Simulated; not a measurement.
Run this with the program through its Python package and show what comes out.

The script, `bde_c2h6n2.py`:
```python
"""X-H bond energies of C2H6N2 without relaxation."""

from dataclasses import dataclass

import dft


@dataclass(frozen=True)
class RunConfig:
    basis: str = "6-31G*"
    level: str = "mp2"


settings = RunConfig()


def energy(molecule, charge=0, unpaired=0):
    calc = (
        molecule.calculation()
        .basis(gaussian=settings.basis)
        .correlation(settings.level)
    )
    if charge:
        calc = calc.charge(charge)
    if unpaired:
        calc = calc.spin("collinear", total=unpaired)
    return calc.run(threads=1).report["free_energy_ev"]

def without(molecule, index):
    rest = dft.Crystal.molecule()
    for i, site in enumerate(molecule.cartesian_sites):
        if i != index:
            rest = rest.atom(site.symbol, site.position_ang)
    return rest

geometry_ang = [
    ("C", (-0.5215, 0.6767, -0.4868)),
    ("N", (0.3626, 0.6644, 0.6255)),
    ("C", (0.0457, -0.7649, 0.6938)),
    ("N", (-0.0856, -0.6538, -0.7374)),
    ("H", (-0.3115, 1.4227, -1.3088)),
    ("H", (-1.6221, 0.868, -0.2209)),
    ("H", (1.3472, 0.8426, 0.3311)),
    ("H", (-0.7639, -1.0116, 1.2984)),
    ("H", (0.9233, -1.3829, 1.0448)),
    ("H", (0.7088, -0.7123, -1.2365)),
]
molecule = dft.Crystal.molecule()
for symbol, xyz in geometry_ang:
    molecule = molecule.atom(symbol, xyz)

whole = energy(molecule, 0)
hydrogen = energy(dft.Crystal.molecule().atom("H", (0, 0, 0)), 0, 1)
print(f"E(molecule) = {whole:.5f} eV, E(H) = {hydrogen:.5f} eV")
for index in [8, 9]:
    radical = energy(without(molecule, index), 0, 1)
    print(f"H{index}: homolysis {(radical + hydrogen - whole):.3f} eV")
    anion = energy(without(molecule, index), -1)
    print(f"H{index}: loss of a proton {(anion - whole):.3f} eV")
```

```console
$ python bde_c2h6n2.py
E(molecule) = -5131.50183 eV, E(H) = -13.55761 eV
H8: homolysis 4.410 eV
H8: loss of a proton 19.075 eV
H9: homolysis 3.017 eV
H9: loss of a proton 17.541 eV
```

Notes:
- Total energies depend on the basis set; only differences at equal settings carry meaning.
- The geometry is a force-field or estimated start, not a minimum of this method, and the basis set is short of its limit. All parts are taken at fixed geometry, without zero-point energy.
- Anions want diffuse functions, which this basis lacks.
- Run time: 4.1 s on 1 thread of Arm Neoverse V1 (shared host), peak memory 0.19 GiB.
